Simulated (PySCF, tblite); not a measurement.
**C₆H₁₄P₂: geometry, infrared bands and NMR shifts**

Aim: predict the infrared bands and NMR shifts of C₆H₁₄P₂ (`C[C@@H]1CCP1CCP`).

Computed with tblite 0.8.0 and PySCF 2.14.0, with density-fitted response routines of our own, on a single molecule in the gas phase. Atoms count from 0, in the outputs and in this text.

## Step 1: The starting structure

22 atoms, charge 0, multiplicity 1; geometry from: force field or distance geometry start.

Bonds of the start (Å): C0–C1 1.52, C1–C2 1.50, C2–C3 1.50, C3–P4 1.89, P4–C5 1.84, C5–C6 1.51, C6–P7 1.88, P4–C1 1.85, C0–H8 1.11, C0–H9 1.12, C0–H10 1.11, C1–H11 1.11, C2–H12 1.10, C2–H13 1.10, C3–H14 1.12, C3–H15 1.08, C5–H16 1.13, C5–H17 1.10, C6–H18 1.13, C6–H19 1.08, P7–H20 1.47, P7–H21 1.45.

## Step 2: Optimising the geometry with GFN2-xTB

What the job is given:

```
{"job": {"kind": "relax", "xc": "GFN2-xTB", "basis": "xTB"}, "charge": 0, "multiplicity": 1}
C     -2.380500    -1.106200     0.735300
C     -1.571000     0.131700     0.399400
C     -2.273300     0.920800    -0.658900
C     -0.963400     1.555300    -1.027700
P     -0.218800    -0.164300    -0.822800
C      1.428000     0.011300    -0.031300
C      2.379500    -1.117100    -0.326100
P      3.960400    -0.702100     0.597600
H     -2.346400    -1.365400     1.809000
H     -3.448700    -0.847800     0.514600
H     -2.120200    -1.964200     0.073100
H     -1.226300     0.708100     1.278200
H     -2.664000     0.321000    -1.498900
H     -2.970700     1.672300    -0.254000
H     -0.535500     2.210400    -0.221500
H     -0.868800     1.951300    -2.029000
H      1.354600     0.096000     1.096200
H      1.906400     0.931400    -0.383100
H      1.994700    -2.113000     0.045000
H      2.635400    -1.203400    -1.375900
H      4.335800     0.627500     0.090600
H      3.582400    -0.534200     1.989100
```

On the command line:

```console
$ OMP_NUM_THREADS=1 python probes_run.py task.json out
```

This one command runs all jobs of the session in turn.

Output:

```text
step      E/eV     max force
  0    -678.70688    2.571
  1    -679.09593    1.584
  2    -679.41688    1.031
  3    -679.59130    1.091
  4    -679.72053    0.602
  5    -679.76577    0.422
  6    -679.79398    0.334
  7    -679.81522    0.372
  8    -679.83435    0.328
  9    -679.84700    0.248
 10    -679.85758    0.304
 11    -679.87044    0.298
 12    -679.88632    0.366
 13    -679.90071    0.300
 14    -679.90960    0.163
 15    -679.91501    0.164
 16    -679.92031    0.175
 17    -679.92632    0.201
 18    -679.93209    0.204
 19    -679.93703    0.189
 20    -679.94175    0.185
 21    -679.94692    0.236
 22    -679.95210    0.203
 23    -679.95633    0.118
 24    -679.95953    0.126
 25    -679.96249    0.166
 26    -679.96605    0.242
 27    -679.97043    0.243
 28    -679.97498    0.156
 29    -679.97895    0.132
 30    -679.98235    0.119
 31    -679.98538    0.159
 32    -679.98847    0.149
 33    -679.99207    0.135
 34    -679.99622    0.152
 35    -680.00077    0.150
 36    -680.00540    0.162
 37    -680.00955    0.146
 38    -680.01312    0.151
 39    -680.01672    0.142
 40    -680.02074    0.141
 41    -680.02478    0.188
 42    -680.01813    0.446
 43    -680.03024    0.160
 44    -680.03218    0.132
 45    -680.03679    0.145
 46    -680.03832    0.157
 47    -680.04303    0.125
 48    -680.04523    0.127
 49    -680.04877    0.158
 50    -680.05204    0.176
 51    -680.05591    0.221
 52    -680.05928    0.122
 53    -680.06256    0.112
 54    -680.06492    0.164
 55    -680.06948    0.247
 56    -680.07517    0.244
 57    -680.08067    0.138
 58    -680.08194    0.225
 59    -680.08384    0.191
 60    -680.08630    0.083
 61    -680.08792    0.071
 62    -680.09052    0.094
 63    -680.09174    0.091
 64    -680.09255    0.052
 65    -680.09303    0.041
 66    -680.09352    0.032
 67    -680.09396    0.033
 68    -680.09431    0.040
 69    -680.09459    0.043
 70    -680.09488    0.040
 71    -680.09528    0.049
 72    -680.09585    0.041
 73    -680.09652    0.048
 74    -680.09710    0.040
 75    -680.09753    0.043
 76    -680.09793    0.042
 77    -680.09844    0.045
 78    -680.09916    0.064
 79    -680.09982    0.057
 80    -680.10039    0.049
 81    -680.10085    0.054
 82    -680.10134    0.054
 83    -680.10182    0.051
 84    -680.10228    0.046
 85    -680.10275    0.060
 86    -680.10341    0.096
 87    -680.10449    0.124
 88    -680.10620    0.126
 89    -680.10833    0.116
 90    -680.11080    0.111
 91    -680.11297    0.117
 92    -680.11533    0.128
 93    -680.11742    0.108
 94    -680.11971    0.107
 95    -680.12170    0.119
 96    -680.12430    0.151
 97    -680.12689    0.169
 98    -680.13068    0.131
 99    -680.13311    0.110
100    -680.13511    0.108
101    -680.13658    0.105
102    -680.13937    0.104
103    -680.14181    0.088
104    -680.14369    0.089
105    -680.14565    0.098
106    -680.14785    0.120
107    -680.15016    0.122
108    -680.15273    0.107
109    -680.15482    0.077
110    -680.15583    0.070
111    -680.15667    0.071
112    -680.15778    0.074
113    -680.15918    0.095
114    -680.16063    0.076
115    -680.16169    0.065
116    -680.16232    0.057
117    -680.16285    0.063
118    -680.16356    0.066
119    -680.16462    0.069
120    -680.16530    0.061
121    -680.16588    0.048
122    -680.16633    0.043
123    -680.16680    0.053
124    -680.16724    0.041
125    -680.16758    0.041
126    -680.16781    0.040
127    -680.16803    0.042
128    -680.16828    0.040
129    -680.16857    0.037
130    -680.16886    0.040
131    -680.16910    0.030
132    -680.16927    0.033
133    -680.16940    0.027
134    -680.16951    0.026
135    -680.16965    0.024
136    -680.16977    0.026
137    -680.16989    0.031
138    -680.16999    0.029
139    -680.17008    0.021
140    -680.17016    0.022
141    -680.17023    0.019
142    -680.17031    0.021
143    -680.17041    0.024
144    -680.17053    0.026
145    -680.17066    0.023
146    -680.17076    0.017
147    -680.17082    0.013
148    -680.17086    0.013
149    -680.17089    0.011
150    -680.17092    0.009
```

Along the way: (not every step is listed)

```csv
step,energy from step 0 (eV),largest force (eV/Å)
0,0.0000,2.5712
1,-0.3890,1.5839
2,-0.7100,1.0312
3,-0.8844,1.0912
4,-1.0137,0.6017
5,-1.0589,0.4218
6,-1.0871,0.3338
7,-1.1083,0.3722
8,-1.1275,0.3283
21,-1.2400,0.2360
34,-1.2893,0.1521
47,-1.3362,0.1247
60,-1.3794,0.0828
73,-1.3896,0.0484
86,-1.3965,0.0965
99,-1.4262,0.1096
112,-1.4509,0.0736
125,-1.4607,0.0408
138,-1.4631,0.0287
145,-1.4638,0.0232
146,-1.4639,0.0171
147,-1.4639,0.0133
148,-1.4640,0.0130
149,-1.4640,0.0109
150,-1.4640,0.0094
```

Distances of close pairs at the start and the end, largest changes first:

```
  bond  before (Å)  after (Å)  change (Å)
P7–H20       1.472      1.395      -0.077
P7–H21       1.452      1.396      -0.056
 C1–P4       1.847      1.895      +0.048
 C1–C2       1.495      1.540      +0.045
C5–H16       1.133      1.095      -0.038
C6–H18       1.130      1.095      -0.035
 C2–C3       1.501      1.536      +0.035
C3–H14       1.123      1.090      -0.034
```

The final coordinates are the input of the step that follows.

## Step 3: Infrared spectrum with GFN2-xTB

What the job is given:

```
{"job": {"kind": "ir", "xc": "GFN2-xTB", "basis": "xTB"}, "charge": 0, "multiplicity": 1}
C     -2.222696    -1.392361     0.404367
C     -1.309502    -0.188831     0.260352
C     -1.988293     1.118393    -0.188746
C     -0.962598     1.527036    -1.257122
P     -0.157955    -0.172139    -1.244505
C      1.450957     0.239641    -0.388207
C      2.071499    -1.025229     0.186242
P      3.612782    -0.730456     1.184392
H     -1.645591    -2.287031     0.632322
H     -2.939402    -1.229608     1.208669
H     -2.772250    -1.568160    -0.518383
H     -0.739447    -0.047413     1.183913
H     -2.962912     0.916699    -0.632642
H     -2.124782     1.850941     0.607724
H     -0.282199     2.313086    -0.929947
H     -1.393406     1.815541    -2.214881
H      1.272785     0.977878     0.400479
H      2.117843     0.686443    -1.131955
H      1.358633    -1.536980     0.841596
H      2.325889    -1.725226    -0.615236
H      4.194348     0.154861     0.276535
H      3.085885     0.322302     1.934184
```

Output:

```text
mode    cm-1     km/mol
  1      27.7      0.12
  2      46.7      0.38
  3      75.6      0.78
  4     119.3      1.36
  5     190.0      6.72
  6     201.5      3.20
  7     218.9      0.32
  8     237.4      1.19
  9     264.8      0.26
 10     308.6      0.07
 11     405.9      0.54
 12     522.2      2.30
 13     659.0      3.53
 14     673.6      5.69
 15     719.1     33.81
 16     722.7      5.63
 17     736.1     17.20
 18     778.8     14.24
 19     788.0     13.97
 20     866.1      4.52
 21     888.8      8.01
 22     928.0      2.11
 23     937.0      5.00
 24     994.5      2.47
 25    1018.8      0.91
 26    1032.8      1.75
 27    1054.4      3.43
 28    1082.0      6.64
 29    1126.6      1.81
 30    1139.7      3.76
 31    1149.4     13.74
 32    1172.3      1.33
 33    1178.0      4.78
 34    1188.3      4.29
 35    1212.2      4.12
 36    1233.8      1.16
 37    1264.4      0.85
 38    1267.8      0.58
 39    1305.5      4.61
 40    1409.7      2.16
 41    1440.4      0.60
 42    1447.2      0.57
 43    1450.2      0.55
 44    1487.9      0.50
 45    1493.9      2.38
 46    1500.4      1.54
 47    2253.7    127.59
 48    2325.9    177.88
 49    2912.7     10.81
 50    2917.0     19.57
 51    2928.9     11.17
 52    2940.7     20.43
 53    2953.2      7.88
 54    2967.4     13.91
 55    2980.9     55.02
 56    2991.1     19.58
 57    3000.7     38.74
 58    3007.7     55.69
 59    3019.5     37.13
 60    3028.1     22.85
```

The strongest bands and the atoms that carry them (share of the mass-weighted mode):

| cm⁻¹ | km/mol | atoms |
| --- | --- | --- |
| 719 | 33.8 | C5 36 %, P4 16 %, C6 16 % |
| 2254 | 127.6 | H21 54 %, H20 43 % |
| 2326 | 177.9 | H20 54 %, H21 43 % |
| 2981 | 55.0 | H13 50 %, H14 40 % |
| 3001 | 38.7 | H12 64 %, H15 24 % |
| 3008 | 55.7 | H9 86 % |
| 3020 | 37.1 | H8 75 %, H10 14 % |
| 3028 | 22.9 | H10 77 %, H8 15 % |

## Step 4: Nuclear shieldings: PBE0/pcSseg-1

The job, as its differences from that of step 3:

```diff
@@ -1,2 +1,2 @@
-{"job": {"kind": "ir", "xc": "GFN2-xTB", "basis": "xTB"}, "charge": 0, "multiplicity": 1}
+{"job": {"kind": "nmr", "xc": "PBE0", "basis": "pcSseg-1"}, "charge": 0, "multiplicity": 1}
 C     -2.222696    -1.392361     0.404367
```

With the program's defaults for keys left out, this is: GIAO PBE0/pcSseg-1 NMR shielding, non-relativistic, gas phase.

Output:

```text
coarse grid: 18448 points
cycle   1  E = -919.0301415170  dE =  6.963e-01  |g| = 4.298e-01  |ddm| = 4.188e+00
cycle   2  E = -919.0134148490  dE =  1.673e-02  |g| = 5.034e-01  |ddm| = 8.884e-01
cycle   3  E = -919.0800652206  dE = -6.665e-02  |g| = 5.396e-02  |ddm| = 5.318e-01
cycle   4  E = -919.0807019415  dE = -6.367e-04  |g| = 2.546e-02  |ddm| = 1.078e-01
cycle   5  E = -919.0808568799  dE = -1.549e-04  |g| = 5.110e-03  |ddm| = 2.771e-02
cycle   6  E = -919.0808626141  dE = -5.734e-06  |g| = 2.304e-03  |ddm| = 7.831e-03
final grid: 166312 points
cycle   7  E = -919.1322565758  dE = -5.050e-05  |g| = 1.115e-02  |ddm| = 4.159e-02
cycle   8  E = -919.1322337439  dE =  2.283e-05  |g| = 1.458e-02  |ddm| = 2.413e-02
cycle   9  E = -919.1322889756  dE = -5.523e-05  |g| = 7.975e-04  |ddm| = 1.484e-02
cycle  10  E = -919.1322891297  dE = -1.541e-07  |g| = 2.544e-04  |ddm| = 1.197e-03
cycle  11  E = -919.1322891451  dE = -1.539e-08  |g| = 7.519e-05  |ddm| = 3.041e-04
cycle  12  E = -919.1322891464  dE = -1.289e-09  |g| = 2.770e-05  |ddm| = 1.245e-04
cycle  13  E = -919.1322891466  dE = -1.965e-10  |g| = 4.873e-06  |ddm| = 3.140e-05
converged SCF energy = -919.1322891466

GIAO shielding tensors (ppm)
atom      isotropic    diamagn.    paramagn.     s11        s22        s33       span
  0 C      161.019     245.356     -84.337    145.506    154.430    183.121     37.614
  1 C      149.546     251.562    -102.016    127.338    152.441    168.859     41.522
  2 C      155.980     250.535     -94.555    135.358    149.132    183.450     48.092
  3 C      169.530     256.415     -86.885    151.323    169.930    187.337     36.014
  4 P      336.741     967.683    -630.941    257.591    338.318    414.316    156.725
  5 C      135.655     256.231    -120.576    107.286    131.497    168.181     60.896
  6 C      171.190     251.289     -80.099    160.706    168.126    184.739     24.033
  7 P      455.274     963.694    -508.420    377.682    401.990    586.149    208.467
  8 H       30.512      30.046       0.466     25.670     29.218     36.646     10.976
  9 H       30.414      28.966       1.448     26.082     27.505     37.655     11.573
 10 H       30.427      30.483      -0.057     26.731     29.192     35.356      8.625
 11 H       29.843      34.776      -4.933     27.134     30.482     31.914      4.780
 12 H       29.502      32.205      -2.703     25.803     28.771     33.931      8.128
 13 H       28.927      31.171      -2.244     25.046     26.101     35.633     10.587
 14 H       30.187      33.216      -3.029     26.434     29.509     34.618      8.184
 15 H       29.879      31.609      -1.730     25.981     26.975     36.682     10.700
 16 H       29.830      35.945      -6.115     25.651     31.563     32.276      6.626
 17 H       29.527      34.135      -4.608     25.555     29.778     33.247      7.692
 18 H       30.531      32.574      -2.043     24.428     31.781     35.385     10.957
 19 H       30.381      30.663      -0.283     24.579     30.028     36.535     11.956
 20 H       28.969      29.053      -0.084     24.812     27.756     34.339      9.527
 21 H       29.005      29.233      -0.228     24.445     28.470     34.101      9.656
```

It took 55 s on 1 thread of Arm Neoverse V1, shared host; peak memory 1.1 GiB.

Shifts follow as δ = σ(reference) − σ, with reference shieldings (ppm) from runs at the same level and on the same kind of geometry: 1H TMS 31.72, 13C TMS 186.9, 31P H3PO4 318.4. The references are single molecules in the gas phase, so shifts against H2O, NH3, PH3, H3PO4 or CFCl3 are not on the usual liquid scales and can be off by tens of ppm. Atoms listed in one row are averaged.

| atoms | environment | σ (ppm) | δ (ppm) | δ scaled to CDCl3 |
| --- | --- | --- | --- | --- |
| C5 | sp3 CH2 bonded to P | 135.7 | 51.3 | 48.1 |
| C1 | sp3 CH bonded to P | 149.5 | 37.4 | 34.6 |
| C2 | sp3 CH2 in a ring | 156.0 | 30.9 | 28.3 |
| C0 | methyl carbon | 161.0 | 25.9 | 23.4 |
| C3 | sp3 CH2 bonded to P | 169.5 | 17.4 | 15.1 |
| C6 | sp3 CH2 bonded to P | 171.2 | 15.7 | 13.4 |
| H13 | hydrogen on an sp3 CH2 in a ring | 28.93 | 2.79 | 2.74 |
| H20, H21 | hydrogen on a phosphorus bonded to C | 28.99 | 2.73 | – |
| H12 | hydrogen on an sp3 CH2 in a ring | 29.50 | 2.21 | 2.19 |
| H17 | hydrogen on an sp3 CH2 bonded to P | 29.53 | 2.19 | 2.17 |
| H16 | hydrogen on an sp3 CH2 bonded to P | 29.83 | 1.89 | 1.88 |
| H11 | hydrogen on an sp3 CH bonded to P | 29.84 | 1.87 | 1.87 |
| H15 | hydrogen on an sp3 CH2 bonded to P | 29.88 | 1.84 | 1.84 |
| H14 | hydrogen on an sp3 CH2 bonded to P | 30.19 | 1.53 | 1.55 |
| H19 | hydrogen on an sp3 CH2 bonded to P | 30.38 | 1.34 | 1.37 |
| H8, H9, H10 | hydrogen on a methyl carbon | 30.45 | 1.27 | 1.30 |
| H18 | hydrogen on an sp3 CH2 bonded to P | 30.53 | 1.19 | 1.22 |
| P4 | phosphorus bonded to 3 C, in a 4-membered ring | 336.7 | -18.4 | – |
| P7 | phosphorus bonded to C, 2 H | 455.3 | -136.9 | – |

The scaled column applies a straight-line fit of computed shieldings to shifts measured in CDCl3 (root-mean-square error 0.16 ppm for H, 1.9 ppm for C).

Charges from the same density, by scheme (e):

```csv
atoms,Mulliken,IAO,Hirshfeld,ESP fit
C0,-0.18,-0.41,-0.13,-0.81
C1,-0.55,-0.26,-0.06,0.73
C2,-0.12,-0.26,-0.07,-0.70
C3,-0.42,-0.44,-0.12,0.59
P4,0.38,0.43,0.14,-0.53
C5,-0.43,-0.42,-0.12,0.06
C6,-0.48,-0.42,-0.11,0.00
P7,0.12,0.19,0.07,-0.35
```

Mayer bond orders: C0–C1 1.03, C1–C2 0.96, C2–C3 1.00, C3–P4 0.97, P4–C5 0.93, C5–C6 1.01, C6–P7 0.99, P4–C1 0.94.

Ring of atoms C1, C2, C3, P4: NICS(0) 1.1, NICS(1) 0.2, NICS(1)zz 7.0 ppm (means of both faces).

Orbitals, density, ELF and potential are computed afterwards from the orbital file.

Frontier orbitals at PBE0/pcSseg-1, with the share of their density that lies nearest to each atom:

```
orbital  energy (eV)                    lies on
   HOMO        -6.55            P4 58 %; C1 8 %
   LUMO         0.31  P4 24 %; P7 15 %; H18 8 %
```

ELF in a plane through or near 7 of the atoms.

Ten even steps from '0' (0.00) to '9' (1.00):
```
0000000000000000000000000000
0000000000000000000000000000
0000000000000000000000000000
0000000000000142000000000000
0000000000000798432000000000
0000000001100699753000000000
0000340026620176363010000000
0005998017753136586799300000
0007999304536333366999600000
0004999415626546465899300000
0013773586862267352011000000
0047861682561035685200000000
0058997767996003742530000000
0048998417998004723630000000
0004885102882029995420000000
0000342000110039993100000000
0000000000000008951000000000
0000000000000000000000000000
0000000000000000000000000000
0000000000000000000000000000
```
The map spans 13.5 Å across and 10.2 Å up, centred on the molecule. Atoms in the plane (x, y in Å): C0 (2.0, -1.7), C3 (1.2, 1.8), C5 (-1.4, 0.6), H8 (1.4, -2.5), H12 (3.1, 0.7), H18 (-1.6, -1.6), H20 (-4.2, 0.5).

log10 of the density (e/Å³) in the same plane.

Values, 10 rows by 14 columns:
```
-4.0 -4.0 -4.0 -4.0 -4.0 -4.0 -4.0 -4.0 -4.0 -4.0 -4.0 -4.0 -4.0 -4.0
-4.0 -4.0 -4.0 -4.0 -4.0 -4.0 -3.6 -2.7 -2.5 -2.9 -3.9 -4.0 -4.0 -4.0
-4.0 -4.0 -3.8 -3.6 -3.0 -2.6 -2.2 -0.8 -0.7 -1.3 -2.6 -4.0 -4.0 -4.0
-4.0 -3.2 -2.2 -2.1 -1.6 -0.9 -1.3 -0.4  0.9 -0.5 -1.6 -2.7 -4.0 -4.0
-4.0 -2.4 -0.8 -0.5 -1.1  0.1  0.0 -0.5 -0.2  0.0 -0.1 -1.9 -3.8 -4.0
-3.5 -2.0 -0.6 -0.1 -0.1  0.1 -0.6 -0.4  0.3 -0.5 -1.3 -2.5 -4.0 -4.0
-3.4 -1.9 -0.7 -0.3 -0.2  0.2 -0.9 -1.2 -0.1  0.2 -0.9 -2.5 -4.0 -4.0
-4.0 -2.6 -1.8 -1.6 -1.8 -1.3 -1.8 -1.7  0.0 -0.3 -1.3 -2.7 -4.0 -4.0
-4.0 -4.0 -3.2 -3.0 -3.3 -3.2 -3.4 -2.5 -1.5 -1.8 -2.5 -3.6 -4.0 -4.0
-4.0 -4.0 -4.0 -4.0 -4.0 -4.0 -4.0 -4.0 -3.4 -3.5 -4.0 -4.0 -4.0 -4.0
```
The map spans 13.5 Å across and 10.2 Å up, centred on the molecule. Atoms in the plane (x, y in Å): C0 (2.0, -1.7), C3 (1.2, 1.8), C5 (-1.4, 0.6), H8 (1.4, -2.5), H12 (3.1, 0.7), H18 (-1.6, -1.6), H20 (-4.2, 0.5).

On the surface of density 0.002 e/bohr³ the electrostatic potential runs from -1.11 V near P4 to 0.78 V near H18.

## Step 5: What came out

| quantity | value |
| --- | --- |
| strongest single infrared mode (GFN2-xTB) | 2326 cm⁻¹, 178 km/mol |
| zero-point energy (GFN2-xTB) | 114.6 kcal/mol |
| 13C shifts against TMS (PBE0/pcSseg-1) | 51.3, 37.4, 30.9, 25.9, 17.4, 15.7 ppm |
| 1H shifts against TMS (PBE0/pcSseg-1, means over atoms taken as alike) | 2.79, 2.73, 2.21, 2.19, 1.89, 1.87, 1.84, 1.53, 1.34, 1.27, 1.19 ppm |
| 31P shifts against H3PO4 (PBE0/pcSseg-1) | -18.4, -136.9 ppm |
| surface potential, least and greatest | -1.11 V and 0.78 V |

**Reading.** Over 150 steps the energy fell by 1.464 eV; of the close pairs, P7–H20 changed most, 1.472 to 1.395 Å. No mode is imaginary among the 60: a minimum at this level. The strongest single mode, at 2326 cm⁻¹, moves mainly H20 and H21. GFN2-xTB is a fitted tight-binding method: band positions and strengths are rough. Its intensities can rank the bands wrongly. At PBE0/pcSseg-1: Shielding is most anisotropic at P7 (span 208 ppm, paramagnetic term -508 ppm).
